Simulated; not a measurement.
# BeCdTeSe: a trial structure relaxed, part 3 of 3

Where does this trial cell of BeCdTeSe go when cell and atoms are let free?

DFT PBE, scalar-relativistic, plane waves, PAW. Earlier steps stand in the parts before.

### Step 4. Relaxation on the finer mesh

The end of the coarse run is made exact in the group found at a tolerance of 0.06 Å and reduced to its primitive cell.

input.yaml reads:

```yaml
crystal:
  lattice:
    - [3.3085763031, 0.0, 0.0]
    - [-1.6542881515, 2.8653111288, 0.0]
    - [0.0, 0.0, 11.2576299052]
  atoms:
    - { symbol: Be, position: [0.0, 0.0, 0.8140719547] }
    - { symbol: Cd, position: [0.0, 0.0, 0.023006445] }
    - { symbol: Te, position: [0.0, 0.0, 0.2733319794] }
    - { symbol: Se, position: [0.0, 0.0, 0.6362326809] }
basis:
  ecutwfc: 420
kpoints:
  mp_grid: { grid: [18, 18, 4] }
hamiltonian:
  xc: pbe
scf:
  occupations: { method: gaussian, width: 0.1 }
output:
  forces: true
  stress: true
  eigenvalues: true
relax:
  adjacent_minimum: "off"
  f_tol: 0.01
  max_steps: 80
  cell: { stress_tol: 0.05 }
```

On the command line:

```bash
$ dft run input.yaml --threads 1 --pin off --max-ram 2560MiB --backend cpu --events-out ev --progress --plain --runs-dir out
```

Standard output:

```text
Warning: RAYON_NUM_THREADS=1 ignored (pool sized by the plan → 1); use --threads N
Engine: dft, x86_64-unknown-linux-gnu
Pseudopotentials: kind: paw
Pseudopotential: Be, paw, valence charge 2, recommended cutoff 420 eV (normal), Be.paw
Pseudopotential: Cd, paw, valence charge 20, recommended cutoff 420 eV (normal), Cd.paw
Pseudopotential: Te, paw, valence charge 16, recommended cutoff 420 eV (normal), Te.paw
Pseudopotential: Se, paw, valence charge 16, recommended cutoff 420 eV (normal), Se.paw
Functional definition: PBE
  parameter kappa = 0.804
  parameter beta = 0.06672455060314922
  exchange = pbe_x(kappa = kappa, mu = beta*pi^2/3)
  correlation = pbe_c(beta = beta)
Crystal: 4 atoms, lattice volume = 106.723 Å³
Basis set: ecut = 420 eV, 2113 PW (Γ), exchange–correlation on 48×48×160 points (8 copies of the dense FFT grid, shifted against one another)
Bands: 33, of which v1, the nominal top of the filled ones, is band 27 counted from 1 (26 counted from 0)
Symmetry: 12 space group operations
Space group: P6mm (ITA 183), of the structure as read, at distance tolerance 4.7e-5 Å
k-points: 111 of 1296 (time reversal used)
Non-local potential: Be, projectors of the file, l = 0: 2, l = 1: 2, l = 2: 1
Non-local potential: Cd, projectors of the file, l = 0: 3, l = 1: 2, l = 2: 2, l = 3: 1
Non-local potential: Te, projectors of the file, l = 0: 2, l = 1: 2, l = 2: 2, l = 3: 2
Non-local potential: Se, projectors of the file, l = 0: 2, l = 1: 2, l = 2: 3, l = 3: 1
PAW form: soft (Blöchl's): semilocal exchange-correlation on the pseudo side does not see the compensation charge
PAW one-centre angular grid: Be, 110 points (default); XC on 64 Gauss nodes
PAW one-centre angular grid: Cd, 590 points (default); XC on 64 Gauss nodes
PAW one-centre angular grid: Te, 590 points (default); XC on 64 Gauss nodes
PAW one-centre angular grid: Se, 590 points (default); XC on 64 Gauss nodes
Initial density: superposition of atomic densities (neutral atoms: chi_scale 0, normalization atom), corrected by the library's trained network
Initial wavefunctions: pseudopotential atomic-orbital guess
Functional: x = pbe(κ = 0.804, μ = 0.2195149727645171), c = pbe(β = 0.06672455060314922)
SCF iter   1: F=—  HF=-20794.788047 eV  |F-HF|=—  |Δ(HF+E_count)|=         —  Δρ=8.81e-3  dr2=1.16e0  ethr=1.77e-3  ⟨swp⟩=7.5  Hψ=15908  notcnv=0
preconditioner: auto → LDOS  [metal: Δε(μ)=0.016 eV  Ē_g=9.771 eV  σ=0.100 eV  W_gap=0.09  n_scr=26 (ndim 8)  ℏωp=18.3 eV  f_vac=0.076  D(μ)=1.65/eV (n_scr^D=4)  β→1.0]
SCF iter   2: F=—  HF=-20794.727601 eV  |F-HF|=—  |Δ(HF+E_count)|=   6.04e-2  Δρ=5.72e-3  dr2=2.76e-1  ethr=1.77e-3  ⟨swp⟩=2.7  Hψ=5147  notcnv=0  defer=151
SCF iter   3: F=—  HF=-20794.697321 eV  |F-HF|=—  |Δ(HF+E_count)|=   3.03e-2  Δρ=2.17e-3  dr2=1.24e-2  ethr=5.11e-4  ⟨swp⟩=2.5  Hψ=5109  notcnv=0  defer=154
SCF iter   4: F=—  HF=-20794.693972 eV  |F-HF|=—  |Δ(HF+E_count)|=   3.35e-3  Δρ=5.75e-4  dr2=3.42e-3  ethr=2.29e-5  ⟨swp⟩=2.0  Hψ=5664  notcnv=0  defer=154
SCF iter   5: F=—  HF=-20794.693668 eV  |F-HF|=—  |Δ(HF+E_count)|=   3.04e-4  Δρ=2.55e-4  dr2=4.41e-4  ethr=6.33e-6  ⟨swp⟩=1.6  Hψ=3605  notcnv=0  defer=154
SCF iter   6: F=—  HF=-20794.693640 eV  |F-HF|=—  |Δ(HF+E_count)|=   2.82e-5  Δρ=5.62e-5  dr2=3.55e-5  ethr=8.16e-7  ⟨swp⟩=1.9  Hψ=3747  notcnv=0  defer=154
SCF iter   7: F=—  HF=-20794.693628 eV  |F-HF|=—  |Δ(HF+E_count)|=   1.14e-5  Δρ=2.28e-5  dr2=8.08e-6  ethr=6.57e-8  ⟨swp⟩=1.2  Hψ=3576  notcnv=0  defer=154
SCF iter   8: F=—  HF=-20794.693627 eV  |F-HF|=—  |Δ(HF+E_count)|=   8.46e-7  Δρ=8.20e-6  dr2=5.54e-7  ethr=1.50e-8  ⟨swp⟩=1.6  Hψ=3779  notcnv=0  defer=154
SCF iter   9: F=-20794.693627 eV  HF=-20794.693627 eV  |F-HF|=3.35e-8  |Δ(HF+E_count)|=   6.98e-8  Δρ=4.00e-6  dr2=3.65e-8  ethr=1.85e-10  ⟨swp⟩=9.9  Hψ=16001  notcnv=0
SCF 1 converged in 9 iterations: F = -20794.693627 eV  dr2 = 3.65e-8
relax step   1: F+E_penalty+E_count = -20794.69362724 eV  Δ(F+E_penalty+E_count) = +0.000e0 eV  max|allowed force component| = 5.874e-1 eV/Å  Δτ_max = 0.0000 Å  P = -0.071 GPa  Ω = 106.723 Å³  (9 SCF iters, dr2 threshold 1.00e-7 eV, accepted)
Crystal: 4 atoms, lattice volume = 106.604 Å³
Basis set: ecut = 420 eV, 2125 PW (Γ), exchange–correlation on 48×48×160 points (8 copies of the dense FFT grid, shifted against one another)
Initial density: handed on by an earlier stage of this run
Initial wavefunctions: those handed on with the density
iter 1 solved again at ethr=6.66e-5 eV; its pass at ethr=3.10e-3 eV (dr2=3.60e-2 eV) is discarded
SCF iter   1: F=—  HF=-20794.711391 eV  |F-HF|=—  |Δ(HF+E_count)|=         —  Δρ=4.44e-3  dr2=3.26e-2  ethr=6.66e-5  ⟨swp⟩=1.0  Hψ=17291  notcnv=0
preconditioner: auto → LDOS  [metal: Δε(μ)=0.018 eV  Ē_g=9.864 eV  σ=0.100 eV  W_gap=0.10  n_scr=26 (ndim 8)  ℏωp=18.3 eV  f_vac=0.091  D(μ)=1.92/eV (n_scr^D=6)  β→1.0]
SCF iter   2: F=—  HF=-20794.710747 eV  |F-HF|=—  |Δ(HF+E_count)|=   6.44e-4  Δρ=3.22e-3  dr2=2.75e-2  ethr=6.04e-5  ⟨swp⟩=2.0  Hψ=6878  notcnv=0
SCF iter   3: F=—  HF=-20794.704471 eV  |F-HF|=—  |Δ(HF+E_count)|=   6.28e-3  Δρ=5.46e-4  dr2=7.85e-4  ethr=5.10e-5  ⟨swp⟩=2.2  Hψ=5535  notcnv=0
SCF iter   4: F=—  HF=-20794.704336 eV  |F-HF|=—  |Δ(HF+E_count)|=   1.34e-4  Δρ=1.99e-4  dr2=1.25e-4  ethr=1.45e-6  ⟨swp⟩=2.0  Hψ=5635  notcnv=0
SCF iter   5: F=—  HF=-20794.704273 eV  |F-HF|=—  |Δ(HF+E_count)|=   6.26e-5  Δρ=6.09e-5  dr2=8.27e-6  ethr=2.31e-7  ⟨swp⟩=2.2  Hψ=4606  notcnv=0
SCF iter   6: F=-20794.704274 eV  HF=-20794.704275 eV  |F-HF|=1.12e-7  |Δ(HF+E_count)|=   1.11e-6  Δρ=1.58e-5  dr2=2.27e-7  ethr=7.41e-10  ⟨swp⟩=5.5  Hψ=17778  notcnv=0
SCF 2 converged in 6 iterations: F = -20794.704274 eV  dr2 = 2.27e-7
relax step   2: F+E_penalty+E_count = -20794.70427449 eV  Δ(F+E_penalty+E_count) = -1.065e-2 eV  max|allowed force component| = 1.399e-1 eV/Å  Δτ_max = 0.0587 Å  P = +0.370 GPa  Ω = 106.604 Å³  energy of the carried Pulay correction = +1.954e-5 eV  (6 SCF iters, dr2 threshold 4.00e-7 eV, accepted)
Crystal: 4 atoms, lattice volume = 107.287 Å³
iter 1 solved again at ethr=8.52e-6 eV; its pass at ethr=3.10e-3 eV (dr2=4.60e-3 eV) is discarded
SCF iter   1: F=—  HF=-20794.706311 eV  |F-HF|=—  |Δ(HF+E_count)|=         —  Δρ=8.40e-4  dr2=4.46e-3  ethr=8.52e-6  ⟨swp⟩=2.3  Hψ=16074  notcnv=0
preconditioner: auto → LDOS  [metal: Δε(μ)=0.007 eV  Ē_g=9.850 eV  σ=0.100 eV  W_gap=0.04  n_scr=26 (ndim 8)  ℏωp=18.3 eV  f_vac=0.092  D(μ)=1.84/eV (n_scr^D=6)  β→1.0]
SCF iter   2: F=—  HF=-20794.705918 eV  |F-HF|=—  |Δ(HF+E_count)|=   3.94e-4  Δρ=4.32e-4  dr2=1.24e-3  ethr=8.26e-6  ⟨swp⟩=2.0  Hψ=4224  notcnv=0
SCF iter   3: F=—  HF=-20794.705789 eV  |F-HF|=—  |Δ(HF+E_count)|=   1.29e-4  Δρ=1.43e-4  dr2=7.85e-5  ethr=2.30e-6  ⟨swp⟩=2.0  Hψ=4653  notcnv=0
SCF iter   4: F=—  HF=-20794.705687 eV  |F-HF|=—  |Δ(HF+E_count)|=   1.02e-4  Δρ=2.62e-5  dr2=1.47e-6  ethr=1.45e-7  ⟨swp⟩=2.1  Hψ=5365  notcnv=0
SCF iter   5: F=-20794.705687 eV  HF=-20794.705687 eV  |F-HF|=4.01e-8  |Δ(HF+E_count)|=   3.44e-8  Δρ=1.16e-5  dr2=1.27e-7  ethr=7.41e-10  ⟨swp⟩=6.9  Hψ=17077  notcnv=0
SCF 3 converged in 5 iterations: F = -20794.705687 eV  dr2 = 1.27e-7
relax step   3: F+E_penalty+E_count = -20794.70568658 eV  Δ(F+E_penalty+E_count) = -1.412e-3 eV  max|allowed force component| = 1.076e-2 eV/Å  Δτ_max = 0.0059 Å  P = -0.008 GPa  Ω = 107.287 Å³  energy of the carried Pulay correction = -9.194e-5 eV  (5 SCF iters, dr2 threshold 4.00e-7 eV, accepted)
Crystal: 4 atoms, lattice volume = 107.343 Å³
Basis set: ecut = 420 eV, 2127 PW (Γ), exchange–correlation on 48×48×160 points (8 copies of the dense FFT grid, shifted against one another)
iter 1 solved again at ethr=1.99e-6 eV; its pass at ethr=3.10e-3 eV (dr2=1.08e-3 eV) is discarded
SCF iter   1: F=—  HF=-20794.705980 eV  |F-HF|=—  |Δ(HF+E_count)|=         —  Δρ=5.08e-4  dr2=1.11e-3  ethr=1.99e-6  ⟨swp⟩=2.0  Hψ=17647  notcnv=0
preconditioner: auto → LDOS  [metal: Δε(μ)=0.018 eV  Ē_g=9.851 eV  σ=0.100 eV  W_gap=0.10  n_scr=26 (ndim 8)  ℏωp=18.3 eV  f_vac=0.093  D(μ)=1.84/eV (n_scr^D=6)  β→1.0]
SCF iter   2: F=—  HF=-20794.705963 eV  |F-HF|=—  |Δ(HF+E_count)|=   1.68e-5  Δρ=3.83e-4  dr2=7.10e-4  ethr=1.99e-6  ⟨swp⟩=2.0  Hψ=5992  notcnv=0
SCF iter   3: F=—  HF=-20794.705849 eV  |F-HF|=—  |Δ(HF+E_count)|=   1.14e-4  Δρ=4.61e-5  dr2=7.77e-6  ethr=1.32e-6  ⟨swp⟩=2.0  Hψ=4190  notcnv=0
SCF iter   4: F=—  HF=-20794.705800 eV  |F-HF|=—  |Δ(HF+E_count)|=   4.96e-5  Δρ=1.80e-5  dr2=1.07e-6  ethr=1.44e-8  ⟨swp⟩=2.0  Hψ=5647  notcnv=0
SCF iter   5: F=—  HF=-20794.705800 eV  |F-HF|=—  |Δ(HF+E_count)|=   1.04e-7  Δρ=5.44e-6  dr2=6.04e-8  ethr=1.97e-9  ⟨swp⟩=2.0  Hψ=5604  notcnv=0
SCF iter   6: F=-20794.705800 eV  HF=-20794.705800 eV  |F-HF|=2.44e-10  |Δ(HF+E_count)|=   3.19e-9  Δρ=1.79e-6  dr2=4.04e-9  ethr=4.31e-11  ⟨swp⟩=6.0  Hψ=14798  notcnv=0
SCF 4 converged in 6 iterations: F = -20794.705800 eV  dr2 = 4.04e-9
relax step   4: F+E_penalty+E_count = -20794.70579974 eV  Δ(F+E_penalty+E_count) = -1.132e-4 eV  max|allowed force component| = 5.705e-3 eV/Å  Δτ_max = 0.0075 Å  P = +0.009 GPa  Ω = 107.343 Å³  energy of the carried Pulay correction = -1.010e-4 eV  (6 SCF iters, dr2 threshold 2.33e-8 eV, accepted)
Crystal: 4 atoms, lattice volume = 107.499 Å³
iter 1 solved again at ethr=1.43e-6 eV; its pass at ethr=3.10e-3 eV (dr2=7.72e-4 eV) is discarded
SCF iter   1: F=—  HF=-20794.706005 eV  |F-HF|=—  |Δ(HF+E_count)|=         —  Δρ=5.03e-4  dr2=7.88e-4  ethr=1.43e-6  ⟨swp⟩=2.0  Hψ=17563  notcnv=0
preconditioner: auto → LDOS  [metal: Δε(μ)=0.006 eV  Ē_g=9.847 eV  σ=0.100 eV  W_gap=0.03  n_scr=26 (ndim 8)  ℏωp=18.3 eV  f_vac=0.095  D(μ)=1.82/eV (n_scr^D=6)  β→1.0]
SCF iter   2: F=—  HF=-20794.706039 eV  |F-HF|=—  |Δ(HF+E_count)|=   3.36e-5  Δρ=4.41e-4  dr2=1.05e-3  ethr=1.43e-6  ⟨swp⟩=2.0  Hψ=6220  notcnv=0
SCF iter   3: F=—  HF=-20794.705877 eV  |F-HF|=—  |Δ(HF+E_count)|=   1.62e-4  Δρ=4.67e-5  dr2=3.77e-6  ethr=1.43e-6  ⟨swp⟩=2.0  Hψ=4222  notcnv=0
SCF iter   4: F=—  HF=-20794.705813 eV  |F-HF|=—  |Δ(HF+E_count)|=   6.36e-5  Δρ=2.03e-5  dr2=1.02e-6  ethr=6.97e-9  ⟨swp⟩=2.0  Hψ=5657  notcnv=0
SCF iter   5: F=—  HF=-20794.705813 eV  |F-HF|=—  |Δ(HF+E_count)|=   4.88e-8  Δρ=8.75e-6  dr2=1.31e-7  ethr=1.89e-9  ⟨swp⟩=2.1  Hψ=4335  notcnv=0
SCF iter   6: F=—  HF=-20794.705813 eV  |F-HF|=—  |Δ(HF+E_count)|=  9.35e-10  Δρ=2.35e-6  dr2=1.30e-8  ethr=2.42e-10  ⟨swp⟩=2.0  Hψ=5635  notcnv=0
SCF iter   7: F=—  HF=-20794.705813 eV  |F-HF|=—  |Δ(HF+E_count)|=  4.95e-10  Δρ=4.57e-7  dr2=4.69e-10  ethr=2.41e-11  ⟨swp⟩=2.0  Hψ=4738  notcnv=0
SCF iter   8: F=-20794.705813 eV  HF=-20794.705813 eV  |F-HF|=2.91e-11  |Δ(HF+E_count)|=  1.31e-10  Δρ=1.36e-7  dr2=3.92e-11  ethr=1.00e-12  ⟨swp⟩=3.6  Hψ=15220  notcnv=0
SCF 5 converged in 8 iterations: F = -20794.705813 eV  dr2 = 3.92e-11
relax step   5: F+E_penalty+E_count = -20794.70581292 eV  Δ(F+E_penalty+E_count) = -1.319e-5 eV  max|allowed force component| = 6.351e-3 eV/Å  Δτ_max = 0.0061 Å  P = +0.006 GPa  Ω = 107.499 Å³  energy of the carried Pulay correction = -1.265e-4 eV  (8 SCF iters, accepted)
Initial wavefunctions: pseudopotential atomic-orbital guess (no wavefunctions were taken with the density)
iter 1 solved again at ethr=3.62e-6 eV; its pass at ethr=3.10e-3 eV (dr2=1.96e-3 eV) is discarded
SCF iter   1: F=—  HF=-20794.705263 eV  |F-HF|=—  |Δ(HF+E_count)|=         —  Δρ=1.48e-4  dr2=5.82e-7  ethr=3.62e-6  ⟨swp⟩=2.7  Hψ=22013  notcnv=0
eigensolver tolerance schedule: the retry pair's looser diagonalisation over-reported the residual by 3359.20 of it (diagonalisation noise at an unbounded share of the residual, at the tolerance the schedule requests for it); recorded, not acted on — ethr = c·dr2/N_el stays at c = 1.0e-1
preconditioner: auto → LDOS  [metal: Δε(μ)=0.016 eV  Ē_g=9.849 eV  σ=0.100 eV  W_gap=0.09  n_scr=26 (ndim 8)  ℏωp=18.3 eV  f_vac=0.096  D(μ)=1.82/eV (n_scr^D=6)  β→1.0]
SCF iter   2: F=—  HF=-20794.705950 eV  |F-HF|=—  |Δ(HF+E_count)|=   6.88e-4  Δρ=6.47e-6  dr2=6.91e-8  ethr=1.08e-9  ⟨swp⟩=3.1  Hψ=8214  notcnv=0
SCF iter   3: F=—  HF=-20794.705950 eV  |F-HF|=—  |Δ(HF+E_count)|=   7.39e-9  Δρ=4.38e-6  dr2=4.46e-8  ethr=1.28e-10  ⟨swp⟩=2.0  Hψ=6218  notcnv=0
SCF iter   4: F=—  HF=-20794.705950 eV  |F-HF|=—  |Δ(HF+E_count)|=   7.01e-9  Δρ=8.55e-7  dr2=2.65e-9  ethr=8.27e-11  ⟨swp⟩=2.9  Hψ=6556  notcnv=0
SCF iter   5: F=—  HF=-20794.705950 eV  |F-HF|=—  |Δ(HF+E_count)|=   1.42e-9  Δρ=3.94e-7  dr2=6.44e-10  ethr=4.91e-12  ⟨swp⟩=2.2  Hψ=5920  notcnv=0
SCF iter   6: F=-20794.705950 eV  HF=-20794.705950 eV  |F-HF|=3.64e-12  |Δ(HF+E_count)|=  5.46e-11  Δρ=1.07e-7  dr2=2.44e-11  ethr=1.00e-12  ⟨swp⟩=3.9  Hψ=16715  notcnv=0
SCF 6 converged in 6 iterations: F = -20794.705950 eV  dr2 = 2.44e-11
relax step   6: F+E_penalty+E_count = -20794.70595032 eV  Δ(F+E_penalty+E_count) = -1.374e-4 eV  max|allowed force component| = 6.337e-3 eV/Å  Δτ_max = 0.0000 Å  P = +0.006 GPa  Ω = 107.499 Å³  stress off target by 8.88e-3 GPa  SCF on the basis re-selected at this cell (its energy is not comparable with the rows above)  (6 SCF iters)
basis re-selected at this cell: Δ(F+E_penalty+E_count) = -1.374e-4 eV, ΔP = -0.000 GPa vs the last step (what re-selecting the basis moved, of the pressure what is left beyond the Pulay correction that the steps carried, after the strain that the cell walked since its last selection, with what the two solves' SCF thresholds leave and, on support functions, any second-order correction that the steps lacked; it is no measure of the basis error at this ecutwfc). This SCF's stress stands 8.88e-3 GPa from its target on what of the cell is left free (relax.cell.stress_tol is 5.00e-2 GPa) and its largest allowed force component is 6.34e-3 eV/Å (relax.f_tol is 1.00e-2 eV/Å): within both
SCF converged after 6 iterations
Free energy (F): -20794.705950 eV
Harris-Foulkes:  -20794.705950 eV  (|F-HF|=3.64e-12)
Internal energy: -20794.696867 eV  (E = F + TS)
E sigma→0 (E₀):  -20794.701409 eV
Entropy (-TS):   -0.009083 eV (-2.271 meV/atom)
Fermi energy:    7.401136 eV
--- Per-component energies (eV) ---
  E_band       = -1206.897544
  E_kinetic    = 817.936456
  E_local      = -8823.606064  (includes V_loc(G=0)·N_el)
  E_nonlocal   = -868.914831
  E_hartree    = 4404.258366
  E_xc         = -422.014303
  E_vxc        = -440.696934  (∫ρ·V_xc dr)
  E_paw        = -10714.663935  (= ΣΔE_a)
  E_vpaw       = -700.132170  (= ΣTr[D̂ρ^β])
  E_aug_tail   = -0.000806  (compensation charges beyond the density's cutoff)
  E_ewald      = -5187.691751
  E_smearing   = -0.009083  (= −TS)
  E_closure    = 0.000000  (closes the sum)
  Σ components = -20794.705950   (vs F -20794.705950, Δ=0.00e0)
--- Forces (eV/Å), atoms counted from 1 ---
  atom   1  Be     0.00000000    -0.00000000    -0.00538038
  atom   2  Cd     0.00000000     0.00000000    -0.00186361
  atom   3  Te    -0.00000000     0.00000000     0.00090456
  atom   4  Se     0.00000000    -0.00000000     0.00633650
  max |Σ_I F_I| component: 2.93e-6 eV/Å
--- Stress (GPa, compression-positive) ---
        0.008876      -0.000000      -0.000000
       -0.000000       0.008876       0.000000
       -0.000000       0.000000       0.000574
  P = ⅓ Tr σ = 0.0061 GPa (0.061 kbar)
--- Band table (eV; the first three rows and the last of 111) ---
  k-point 0: bands = ["-95.5344", "-56.5808", "-56.5720", "-56.5720", "-40.2130", "-40.2130", "-40.1443", "-40.1443", "-40.1335", "-29.8369", "-29.8369", "-29.7173", "-29.7173", "-29.7129", "-6.2334", "-5.7045", "-1.8605", "-1.4800", "-1.4800", "-1.2043", "-1.2043", "0.6144", "2.6567", "3.5737", "8.0266", "8.8366", "8.8366", "10.5685", "10.5685", "10.8794", "14.5716", "14.5716", "15.3162"]
  k-point 1: bands = ["-95.5344", "-56.5808", "-56.5720", "-56.5720", "-40.2130", "-40.2130", "-40.1443", "-40.1443", "-40.1335", "-29.8369", "-29.8369", "-29.7173", "-29.7173", "-29.7129", "-6.2331", "-5.7050", "-1.8600", "-1.4800", "-1.4800", "-1.2043", "-1.2043", "0.6409", "2.4502", "3.8561", "7.6724", "8.8368", "8.8368", "10.5678", "10.5678", "11.5243", "14.5257", "14.5747", "14.5747"]
  k-point 2: bands = ["-95.5344", "-56.5808", "-56.5719", "-56.5719", "-40.2130", "-40.2130", "-40.1443", "-40.1443", "-40.1335", "-29.8369", "-29.8369", "-29.7173", "-29.7173", "-29.7129", "-6.2328", "-5.7055", "-1.8594", "-1.4800", "-1.4800", "-1.2043", "-1.2043", "0.6694", "2.2957", "4.0987", "7.3589", "8.8369", "8.8369", "10.5671", "10.5671", "12.5800", "13.3160", "14.5780", "14.5780"]
  k-point 110: bands = ["-95.5336", "-56.5810", "-56.5810", "-56.5794", "-40.2109", "-40.2109", "-40.1452", "-40.1452", "-40.1313", "-29.8139", "-29.8139", "-29.7286", "-29.7286", "-29.6869", "-4.5198", "-2.7928", "-1.4892", "-1.4892", "-1.3372", "-1.3372", "-1.2515", "3.5798", "3.5798", "4.2624", "4.2624", "4.7278", "5.5701", "7.0073", "8.0886", "8.0886", "10.3627", "10.3627", "12.1672"]
--- Relaxed structure (5 steps of the walk, 5 accepted, 1 SCFs on fresh bases) ---
  F+E_penalty+E_count = -20794.70595032 eV   max|allowed force component| = 6.337e-3 eV/Å   (the final SCF, on the basis selected at the relaxed cell)
  cell:  # Å, volume = 107.4992 Å³
    - [3.299084309852029, -2.8784649830220787e-11, -4.3127710707888454e-33]
    - [-1.6495421549010862, 2.857090821572902, 4.631014778357238e-33]
    - [-1.4674463011596116e-32, 9.722664980428057e-33, 11.404807323068955]
  atoms:
    - { symbol: Be, position: [6.607170378069319e-35, 2.1070448249346796e-34, 0.8184029607777095] }
    - { symbol: Cd, position: [-1.091788186317976e-34, 1.7429614823749432e-34, 0.020858225143925647] }
    - { symbol: Te, position: [-9.9042023617265e-35, -1.360280132563564e-33, 0.26708288517128326] }
    - { symbol: Se, position: [1.4214913846836932e-34, 9.752795018326019e-34, 0.640298988907082] }
```

Wall time 7.1 min (1 thread of Intel Xeon at 2.50GHz (Skylake/Cascade Lake), shared host); peak memory 0.62 GiB.

Relaxation path:

```csv
step,E - E(step 1) (eV/cell),largest force component (eV/Å),pressure (GPa),volume (Å³)
1,0.0000,0.5874,-0.07,106.72
2,-0.0106,0.1399,0.37,106.60
3,-0.0121,0.0108,-0.01,107.29
4,-0.0122,0.0057,0.01,107.34
5,-0.0122,0.0064,0.01,107.50
6,-0.0123,0.0063,0.01,107.50
```

Step 1 is the start. Step 6 repeats the geometry before it on a plane-wave basis chosen anew for that cell, so its energy need not be comparable with the rows above.

|  | before | after | change |
| --- | --- | --- | --- |
| a (Å) | 3.309 | 3.299 | -0.3 % |
| b (Å) | 3.309 | 3.299 | -0.3 % |
| c (Å) | 11.258 | 11.405 | +1.3 % |
| volume (Å³/atom) | 26.68 | 26.87 | +0.7 % |
| shortest distance (Å) | 2.002 | 2.031 | +1.5 % |
| space group (0.01 Å) | P6mm | P6mm | same |

Forces and stress were held to the start's 12 operations: a distortion of lower symmetry was not tested.

### Step 5. What came out

What follows sums up all 3 parts. Changes of volume or cell count from the first structure of part 1.

| quantity | value |
| --- | --- |
| symmetry at the end (tolerance 0.05 Å) | space group P6mm (No. 183) |
| conventional cell | a = 3.299 Å, b = 3.299 Å, c = 11.405 Å, α = 90.00°, β = 90.00°, γ = 120.00° |
| volume | 26.87 Å³/atom |
| energy over the elements | +0.39 eV/atom |
| gap on the mesh | none (metal) |

In words: The space group P6mm (No. 183) is kept, and the volume per atom grows by 18.6 % from the first guess. The formation energy is positive, so the separate elements lie lower. No finished test with a distortion of lower symmetry is shown, so the end may be a saddle point. Spin-orbit coupling is left out for Te. Layers here are held mostly by dispersion, which this level lacks, so their spacing and the stiffness across them are unreliable there. Where forces pass 15 eV/Å atoms stand far too close, the PAW spheres overlap strongly and those numbers are rough.
